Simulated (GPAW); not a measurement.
The system is DyAgB4F16.

```
Dy Ag B F
1.0
     5.40539   -0.12478   -0.02960
     0.15132    6.87214    0.16225
     0.52959    1.25889    9.42097
Dy Ag B F
1 1 4 16
Direct
  0.51926 0.02752 0.47238
  0.00308 0.96247 0.98684
  0.98119 0.21513 0.31959
  0.55178 0.22688 0.79930
  0.47337 0.81347 0.22481
  0.99486 0.73882 0.66272
  0.19674 0.24063 0.39809
  0.91781 0.00730 0.35012
  0.01586 0.28058 0.17896
  0.77162 0.30239 0.38449
  0.47614 0.41013 0.81522
  0.80733 0.19785 0.81155
  0.42093 0.07423 0.88754
  0.50163 0.19842 0.64733
  0.25481 0.75420 0.17645
  0.46718 0.02640 0.22928
  0.49267 0.73816 0.37648
  0.68047 0.76644 0.14835
  0.00443 0.57478 0.60200
  0.19811 0.87672 0.59928
  0.00419 0.71679 0.80764
  0.76655 0.85071 0.62158
```

The cell was built by a generator and needn't be a form met in nature.

Base run:

```yaml
Program: GPAW 26.7.0
Functional: PBE
Potentials_or_basis: GPAW PAW data sets (gpaw-data 1.2.1)
Cutoff: 800 eV
Basis: pw
k_mesh: 4 × 3 × 2
Occupations: fermi-dirac, width 0.05 eV
Spin: collinear spin, ferromagnetic start
Starting_moments: "[5.0, 0.0, 0.0, 0.0, 0.0, 0.0, 0.0, 0.0, 0.0, 0.0, 0.0, 0.0, 0.0, 0.0, 0.0, 0.0, 0.0, 0.0, 0.0, 0.0, 0.0, 0.0] μB"
```

Its results: band gap on the k mesh 0.09 eV, direct; pressure -0.6 GPa; net moment 4.98 μB per cell; site moments Dy +4.87; Ag +0.00; B +0.00, -0.00; F +0.00, +0.01 μB; largest force 0.342 eV/Å.

Problem. The run is repeated on the same cell with these changes: hubbard terms from none to Dy f U = 4 eV. What comes out?

Solution. Band gap on the k mesh 1.61 eV, direct; pressure -0.6 GPa; net moment 5.00 μB per cell; site moments Dy +4.94; Ag +0.00; B +0.00, -0.00; F +0.00, -0.00 μB; largest force 0.299 eV/Å.

The U term pushes filled and empty states of the shell apart.

Caveats: one-centre terms of the f shell are cut off; the magnetic or orbital state may not be the lowest; spin-orbit coupling is left out, which moves the levels of the heavy elements; without U or exact exchange the f levels are misplaced, which can close gaps and shift moments and volumes (some runs).

Not every run made on this cell is shown here.

Wall times with 22 atoms in the input: PBE+U band structure, 34 min; PBE band structure, 40 min. They ran on 4 MPI ranks of Intel Xeon 6975P-C (Granite Rapids). The times give a sense of scale, and aren't a controlled comparison. The hosts were shared with other jobs, which can slow a run.
